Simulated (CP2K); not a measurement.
# IPEA1-xTB run of Si2N2H6F2 (SMILES N[SiH2][Si](N)(F)F)

What is the energy change on altering one bond length of Si2N2H6F2 at IPEA1-xTB? 

The calculation is run with CP2K 2026.2.

3 further runs of the same task are left out: 1 that didn't finish, 2 set aside as unsound or not needed.

### Step 1. The system as given

Si2N2H6F2: 12 atoms, total charge 0, spin state singlet. As SMILES, `N[SiH2][Si](N)(F)F`. Geometry: a rough force-field guess. This is one conformer, not always the lowest.

Bond lengths: N1–Si2 1.710 Å, Si2–Si3 2.400 Å, Si3–N4 1.745 Å, Si3–F5 1.592 Å, Si3–F6 1.604 Å, N1–H7 1.027 Å, N1–H8 1.004 Å, Si2–H9 1.510 Å, Si2–H10 1.547 Å, N4–H11 0.967 Å, N4–H12 1.025 Å. Some angles: N1–Si2–Si3 115.0°, Si2–Si3–N4 111.5°, Si2–Si3–F5 113.0°, Si2–Si3–F6 111.3°, N4–Si3–F5 105.8°, N4–Si3–F6 104.8°, F5–Si3–F6 110.1°, N1–Si2–H9 102.8°, N1–Si2–H10 108.5°, Si3–Si2–H9 110.9°.

### Step 2. A single-point energy at IPEA1-xTB

The input, molecule.inp:

```
&GLOBAL
    PROJECT_NAME molecule
    RUN_TYPE ENERGY
    PRINT_LEVEL MEDIUM
&END GLOBAL

&FORCE_EVAL
    METHOD QUICKSTEP
    &DFT
        &QS
            METHOD XTB
            EPS_DEFAULT 1.0E-10
            &XTB
                GFN_TYPE TBLITE
                &TBLITE
                    METHOD IPEA1
                &END TBLITE
                CHECK_ATOMIC_CHARGES F
            &END XTB
        &END QS
        ! cluster boundary conditions
        &POISSON
            PERIODIC NONE
            POISSON_SOLVER ANALYTIC
        &END POISSON
        &SCF
            SCF_GUESS ATOMIC
            EPS_SCF 1.0E-07
            MAX_SCF 150
            ADDED_MOS 4
            &DIAGONALIZATION
                ALGORITHM STANDARD
            &END DIAGONALIZATION
            &MIXING
                METHOD DIRECT_P_MIXING
                ALPHA 0.4
            &END MIXING
            &SMEAR ON
                METHOD FERMI_DIRAC
                ELECTRONIC_TEMPERATURE [K] 300
            &END SMEAR
        &END SCF
        ! extra output
        &PRINT
            &MOMENTS
                PERIODIC F
                REFERENCE COM
                MAX_MOMENT 1
            &END MOMENTS
            &MO ON
                ENERGIES T
                OCCUPATION_NUMBERS T
                NDIGITS 6
                &EACH
                    QS_SCF 0
                &END EACH
                ADD_LAST NUMERIC
            &END MO
            &HIRSHFELD OFF
            &END HIRSHFELD
        &END PRINT
    &END DFT
    &SUBSYS
        &CELL
            ABC 20.9 20.7 19.6
            PERIODIC NONE
        &END CELL
        &COORD
            N      8.719800     9.235700    10.433500
            Si     9.990300     9.369700     9.296800
            Si    11.582400    11.106300     9.756500
            N     10.917300    12.320500    10.818500
            F     12.895100    10.570000    10.480200
            F     11.976700    11.902500     8.421400
            H      8.318000     8.296700    10.329600
            H      8.004900     9.922800    10.277100
            H      9.256000     9.641200     8.006000
            H     10.689400     7.994800     9.177800
            H     10.605700    11.833800    11.594000
            H     10.091400    12.705200    10.348300
        &END COORD
    &END SUBSYS
&END FORCE_EVAL
```

Run with:

```bash
OMP_NUM_THREADS=1 cp2k.psmp -i molecule.inp > molecule.out 2>&1
```

Standard output, cut to the lines that bear on the results:

```text
CP2K| version string:                                       CP2K version 2026.2
[...]
 GLOBAL| Method name                                                        CP2K
[...]
 GLOBAL| Run type                                                         ENERGY
[...]
                             - Atoms:                                         12
[...]
                             - Spherical basis functions:                     50
[...]
 Number of electrons:                                                         38
[...]
  *** SCF run converged in    22 steps ***
[...]
  Fermi energy:                                                -0.26665665981184
[...]
 TB_DIPOLE| Moment [Debye]         -3.50535656      -0.54953768       0.94462385
 TB_DIPOLE| Derivative [a.u.]       0.00000000       0.00000000       0.00000000
[...]
 ENERGY| Total FORCE_EVAL ( QS ) energy [hartree]            -25.839769695341094
[...]
```

Wall time 0.3 s (1 thread of Arm Neoverse V1, shared host).

### Step 3. The distorted shape

The input, job.inp:

```
&force_eval
  method Quickstep
  &dft
    charge 0
    multiplicity 1
    # Quickstep
    &qs
      method XTB
      eps_default 1.0E-10
      &xtb
        gfn_type TBLITE
        &tblite
          method IPEA1
        &end tblite
        check_atomic_charges F
      &end xtb
    &end qs
    # cluster boundary conditions
    &poisson
      periodic NONE
      poisson_solver ANALYTIC
    &end poisson
    # SCF settings
    &scf
      scf_guess ATOMIC
      eps_scf 1.0E-07
      max_scf 150
      added_mos 4
      &diagonalization
        algorithm STANDARD
      &end diagonalization
      &mixing
        method DIRECT_P_MIXING
        alpha 0.4
      &end mixing
      &smear ON
        method FERMI_DIRAC
        electronic_temperature [K] 300
      &end smear
    &end scf
    # extra output
    &print
      &moments
        periodic F
        reference COM
        max_moment 1
      &end moments
      &mo ON
        energies T
        occupation_numbers T
        ndigits 6
        &each
          qs_scf 0
        &end each
        add_last NUMERIC
      &end mo
      &hirshfeld OFF
      &end hirshfeld
    &end print
  &end dft
  &subsys
    &cell
      abc [angstrom] 20.9 21 19.6
      periodic NONE
    &end cell
    &coord
      N      8.719800     9.523182    10.433500
      Si     9.990300     9.657182     9.296800
      Si    11.582400    11.393782     9.756500
      N     10.917300    12.607982    10.818500
      F     12.895100    10.857482    10.480200
      F     11.976700    12.189982     8.421400
      H      8.318000     8.584182    10.329600
      H      8.004900    10.210282    10.277100
      H      9.256000     9.928682     8.006000
      H     10.829212     8.007317     9.154001
      H     10.605700    12.121282    11.594000
      H     10.091400    12.992682    10.348300
    &end coord
  &end subsys
&end force_eval

&global
  project job
  run_type ENERGY
  print_level MEDIUM
&end global
```

Run with:

```bash
OMP_NUM_THREADS=1 cp2k.psmp -i job.inp -o job.out
```

Standard output, cut to the lines that bear on the results:

```text
CP2K| version string:                                       CP2K version 2026.2
[...]
 GLOBAL| Method name                                                        CP2K
[...]
 GLOBAL| Run type                                                         ENERGY
[...]
                             - Atoms:                                         12
[...]
                             - Spherical basis functions:                     50
[...]
 Number of electrons:                                                         38
[...]
  *** SCF run converged in    21 steps ***
[...]
  Fermi energy:                                                -0.26365668269543
[...]
 TB_DIPOLE| Moment [Debye]         -3.52522314      -0.20806960       0.95464928
 TB_DIPOLE| Derivative [a.u.]       0.00000000       0.00000000       0.00000000
[...]
 ENERGY| Total FORCE_EVAL ( QS ) energy [hartree]            -25.801301628096653
[...]
```

Run time: 0.28 s. Hardware: 1 thread of Arm Neoverse V1, shared host.

### Step 4. Results

At IPEA1-xTB:

| quantity | value |
| --- | --- |
| first shape: total energy | -25.83977 Eh |
| first shape: dipole moment (from atomic charges alone) | 3.67 D |
| first shape: HOMO energy | -10.85 eV |
| first shape: LUMO energy | -6.38 eV |
| first shape: HOMO–LUMO gap | 4.47 eV |
| distorted shape: total energy | -25.80130 Eh |
| distorted shape: dipole moment (from atomic charges alone) | 3.66 D |
| distorted shape: HOMO energy | -10.83 eV |
| distorted shape: LUMO energy | -6.30 eV |
| distorted shape: HOMO–LUMO gap | 4.53 eV |
| energy change with the Si2–H10 bond stretched from 1.547 to 1.856 Å | 1.047 eV |

With the Si2–H10 bond stretched from 1.547 to 1.856 Å the energy rises by 1.05 eV (24 kcal/mol). The first shape isn't relaxed at this level, so the change isn't measured from a minimum. The dipole (first shape) comes from point charges on the atoms alone, without atomic dipoles, so it is partial. The dipole (distorted shape) comes from point charges on the atoms alone, without atomic dipoles, so it is partial.
